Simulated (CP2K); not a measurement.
# C2H5BFNS (SMILES FC1(S)BNC1) at GFN2-xTB

Aim: the vertical electron affinity of C2H5BFNS at GFN2-xTB, from 2 runs. Input form: an ASE script.

Program for the calculation: CP2K 2026.2.

2 further runs of the same task are left out: 2 set aside as unsound or not needed.

**1. The system as given**

C2H5BFNS: 11 atoms, total charge 0, spin state singlet. SMILES: `FC1(S)BNC1`. The shape comes from a force field and isn't a relaxed structure. This is one conformer, not always the lowest.

Bond lengths: F1–C2 1.390 Å, C2–S3 1.789 Å, C2–B4 1.540 Å, B4–N5 1.539 Å, C2–C6 1.508 Å, N5–C6 1.435 Å, S3–H7 1.433 Å, B4–H8 1.196 Å, N5–H9 1.016 Å, C6–H10 1.117 Å, C6–H11 1.091 Å. Some angles: F1–C2–S3 110.3°, F1–C2–B4 115.5°, F1–C2–C6 115.5°, S3–C2–B4 111.1°, S3–C2–C6 114.3°, B4–C2–C6 88.7°, C2–B4–N5 87.3°, B4–N5–C6 91.4°, C2–C6–N5 92.5°, C2–S3–H7 94.7°.

**2. Energy and forces at GFN2-xTB**

molecule.xyz reads:

```xyz
11

F      0.162900    -1.331500    -1.319900
C      0.265300    -0.589600    -0.149000
S      1.713000    -1.087500     0.776200
B     -0.988400    -0.583900     0.745400
N     -1.084800     0.928300     0.477900
C      0.114200     0.901700    -0.310500
H      2.640300    -0.736200    -0.257800
H     -1.701900    -1.371700     1.294000
H     -1.905300     1.145100    -0.080700
H      0.931200     1.477300     0.189100
H     -0.081100     1.191000    -1.344200
```

run.py reads:

```python
import numpy as np
from ase.io import read
from ase.calculators.cp2k import CP2K

atoms = read("molecule.xyz")
atoms.set_cell([14.5, 12.8, 12.6])
atoms.center()
inp = """
&FORCE_EVAL
   METHOD Quickstep
   &DFT
      &QS
         METHOD XTB
         EPS_DEFAULT 1.0E-10
         &XTB
            GFN_TYPE TBLITE
            &TBLITE
               METHOD GFN2
            &END TBLITE
            CHECK_ATOMIC_CHARGES F
         &END XTB
      &END QS
      &POISSON
         PERIODIC NONE
         POISSON_SOLVER ANALYTIC
      &END POISSON
      &SCF
         SCF_GUESS ATOMIC
         EPS_SCF 1.0E-07
         MAX_SCF 150
         ADDED_MOS 8
         &DIAGONALIZATION
            ALGORITHM STANDARD
         &END DIAGONALIZATION
         &MIXING
            METHOD DIRECT_P_MIXING
            ALPHA 0.4
         &END MIXING
         &SMEAR ON
            METHOD FERMI_DIRAC
            ELECTRONIC_TEMPERATURE [K] 300
         &END SMEAR
      &END SCF
      &PRINT
         &MOMENTS
            PERIODIC F
            REFERENCE COM
            MAX_MOMENT 1
         &END MOMENTS
         &MO ON
            ENERGIES T
            OCCUPATION_NUMBERS T
            NDIGITS 6
            &EACH
               QS_SCF 0
            &END EACH
            ADD_LAST NUMERIC
         &END MO
         &HIRSHFELD OFF
         &END HIRSHFELD
      &END PRINT
   &END DFT
   &SUBSYS
   &END SUBSYS
&END FORCE_EVAL
"""
calc = CP2K(command="cp2k.psmp -s", label="calc", inp=inp, basis_set=None, basis_set_file=None, potential_file=None, pseudo_potential=None, xc=None, cutoff=None, max_scf=None, charge=None, uks=False,
            force_eval_method=None, print_level="LOW", poisson_solver=None, stress_tensor=False)
atoms.calc = calc
print("E / eV:", round(atoms.get_potential_energy(), 6))
forces = atoms.get_forces()
print(np.array2string(forces, precision=5, suppress_small=True))
print("largest force / (eV/A): %.4f" % np.linalg.norm(forces, axis=1).max())
```

Command:

```sh
$ OMP_NUM_THREADS=1 python run.py
```

What it wrote:

```text
E / eV: -514.738711
[[ 0.19987  0.23483 -0.14482]
 [ 1.03404 -1.20956 -0.27435]
 [ 1.93866  0.02684 -0.96212]
 [-2.05719  2.11531  0.48169]
 [-1.71672 -2.64584  0.62868]
 [ 0.89829  0.53979 -0.63674]
 [-0.82911 -0.35755  1.14825]
 [ 0.51229  0.68176 -0.31128]
 [ 0.03268  0.56116  0.7485 ]
 [-0.49077 -0.20131 -0.61462]
 [ 0.47797  0.25457 -0.06318]]
largest force / (eV/A): 3.2160
```

calc.out:

```text
CP2K| version string:                                       CP2K version 2026.2
 CP2K| Input file name                                                  calc.inp

 GLOBAL| Basis set file name                                           BASIS_SET
 GLOBAL| Potential file name                                           POTENTIAL
 GLOBAL| Coordinate file name                                      __STD_INPUT__
 GLOBAL| Method name                                                        CP2K
 GLOBAL| Project name                                                       calc
 GLOBAL| Run type                                                   ENERGY_FORCE
 GLOBAL| FFT library                                                       FFTW3
 GLOBAL| Diagonalization library                                       ScaLAPACK
 GLOBAL| Global print level                                                  LOW
 GLOBAL| Total number of message passing processes                             1
 GLOBAL| Number of threads for this process                                    1
 GLOBAL| CPU model name                                                  UNKNOWN

 GENERATE|  Preliminary Number of Bonds generated:                             0
 GENERATE|  Achieved consistency in connectivity generation.

 *** WARNING in qs_kind_types.F:2330 :: Information provided in the input ***
[... 8 lines left out ...]
 *** WARNING in qs_kind_types.F:2330 :: Information provided in the input ***
[... 65 lines left out ...]
  Step     Update method      Time    Convergence         Total energy    Change
[... 23 lines left out ...]
  Repulsive potential energy:                                   0.12849312910052
[... 2 lines left out ...]
  Non-self consistent dispersion energy:                        0.00000586634643
[... 4 lines left out ...]
  Total energy:                                               -18.91630038891927
[... 3 lines left out ...]
 TB_DIPOLE| Ref. Point [Bohr]      13.66479154      11.12994620      12.11198281
[... 2 lines left out ...]
 TB_DIPOLE| Derivative [a.u.]       0.00000000       0.00000000       0.00000000
[... 39 lines left out ...]
 -------------------------------------------------------------------------------
```

It took 0.74 s on 1 thread of Arm Neoverse V2, shared host.

**3. The doublet anion**

molecule.xyz is that of step 2.

cp2k_ase.py reads:

```python
import numpy as np
from ase.io import read
from ase.calculators.cp2k import CP2K

atoms = read("molecule.xyz")
atoms.set_cell([14.5, 12.8, 12.6])
atoms.center()
template = """
&FORCE_EVAL
 METHOD QS
 &DFT
  CHARGE -1
  MULTIPLICITY 2
  SPIN_POLARIZED T
  &QS
   METHOD XTB
   EPS_DEFAULT 1.0E-10
   &XTB
    GFN_TYPE TBLITE
    &TBLITE
     METHOD GFN2
    &END TBLITE
    CHECK_ATOMIC_CHARGES F
   &END XTB
  &END QS
  &POISSON
   PERIODIC NONE
   POISSON_SOLVER ANALYTIC
  &END POISSON
  &SCF
   SCF_GUESS ATOMIC
   EPS_SCF 1.0E-07
   MAX_SCF 150
   ADDED_MOS 2
   &DIAGONALIZATION
    ALGORITHM STANDARD
   &END DIAGONALIZATION
   &MIXING
    METHOD DIRECT_P_MIXING
    ALPHA 0.4
   &END MIXING
   &SMEAR ON
    METHOD FERMI_DIRAC
    ELECTRONIC_TEMPERATURE [K] 300
   &END SMEAR
  &END SCF
  &PRINT
   &MOMENTS
    PERIODIC F
    REFERENCE COM
    MAX_MOMENT 1
   &END MOMENTS
   &MO ON
    ENERGIES T
    OCCUPATION_NUMBERS T
    NDIGITS 6
    &EACH
     QS_SCF 0
    &END EACH
    ADD_LAST NUMERIC
   &END MO
   &HIRSHFELD OFF
   &END HIRSHFELD
  &END PRINT
 &END DFT
 &SUBSYS
 &END SUBSYS
&END FORCE_EVAL
"""
calc = CP2K(command="cp2k.psmp -s", label="calc", inp=template, basis_set=None, basis_set_file=None, potential_file=None, pseudo_potential=None, xc=None, cutoff=None, max_scf=None, charge=None, uks=False,
            force_eval_method=None, print_level="LOW", poisson_solver=None, stress_tensor=False)
atoms.calc = calc
e = atoms.get_potential_energy()
f = atoms.get_forces()
print(f"energy = {e:.6f} eV")
print("forces (eV/angstrom):")
for s, v in zip(atoms.get_chemical_symbols(), f):
    print(f"{s:2s} {v[0]:10.5f} {v[1]:10.5f} {v[2]:10.5f}")
```

Command:

```sh
$ OMP_NUM_THREADS=1 python cp2k_ase.py
```

What it wrote:

```text
energy = -518.821437 eV
forces (eV/angstrom):
F     0.37693   -0.50542   -1.79562
C     0.83717   -0.78284    0.80165
S     0.24192   -0.01870    0.22397
B    -0.81314    0.07251    1.33383
N    -1.68261    0.23536    0.82843
C     0.37311    0.02242   -0.14637
H     0.47321   -0.08508   -0.20048
H     0.15484    0.38392   -0.26803
H    -0.11603    0.49665    0.06572
H    -0.37223   -0.13822   -0.58427
H     0.52684    0.31939   -0.25883
```

calc.out:

```text
CP2K| version string:                                       CP2K version 2026.2
 CP2K| Input file name                                                  calc.inp

 GLOBAL| Basis set file name                                           BASIS_SET
 GLOBAL| Potential file name                                           POTENTIAL
 GLOBAL| Coordinate file name                                      __STD_INPUT__
 GLOBAL| Method name                                                        CP2K
 GLOBAL| Project name                                                       calc
 GLOBAL| Run type                                                   ENERGY_FORCE
 GLOBAL| FFT library                                                       FFTW3
 GLOBAL| Diagonalization library                                       ScaLAPACK
 GLOBAL| Global print level                                                  LOW
 GLOBAL| Total number of message passing processes                             1
 GLOBAL| Number of threads for this process                                    1
 GLOBAL| CPU model name                                                  UNKNOWN

 GENERATE|  Preliminary Number of Bonds generated:                             0
 GENERATE|  Achieved consistency in connectivity generation.

 *** WARNING in qs_kind_types.F:2330 :: Information provided in the input ***
[... 8 lines left out ...]
 *** WARNING in qs_kind_types.F:2330 :: Information provided in the input ***
[... 73 lines left out ...]
  Step     Update method      Time    Convergence         Total energy    Change
[... 32 lines left out ...]
  Repulsive potential energy:                                   0.12849312910052
[... 2 lines left out ...]
  Non-self consistent dispersion energy:                        0.00000586634643
[... 4 lines left out ...]
  Total energy:                                               -19.06633782737908
[... 3 lines left out ...]
 TB_DIPOLE| Ref. Point [Bohr]      13.66479154      11.12994620      12.11198281
[... 2 lines left out ...]
 TB_DIPOLE| Derivative [a.u.]       0.00000000       0.00000000       0.00000000
[... 49 lines left out ...]
 -------------------------------------------------------------------------------
```

It took 0.78 s on 1 thread of Arm Neoverse V2, shared host.

**4. Summary of results**

Level: GFN2-xTB.

```
                                                   quantity         value
                             singlet C2H5BFNS: total energy  -18.91630 Eh
singlet C2H5BFNS: dipole moment (from atomic charges alone)        2.05 D
                              singlet C2H5BFNS: HOMO energy     -10.45 eV
                              singlet C2H5BFNS: LUMO energy      -7.62 eV
                            singlet C2H5BFNS: HOMO–LUMO gap       2.83 eV
                                doublet anion: total energy  -19.06634 Eh
          doublet anion: HOMO energy (highest over α and β)      -0.88 eV
           doublet anion: LUMO energy (lowest over α and β)      -0.72 eV
          vertical electron affinity (to the doublet anion)      4.083 eV
```

What this shows: At fixed nuclei the extra electron is bound by 4.08 eV (94 kcal/mol). A minimal valence basis can't be trusted even for the sign of an electron affinity. xTB total energies overstate such differences by several eV unless an empirical shift is taken off; none is applied here. The dipole (singlet C2H5BFNS) comes from point charges on the atoms alone, without atomic dipoles, so it is partial.
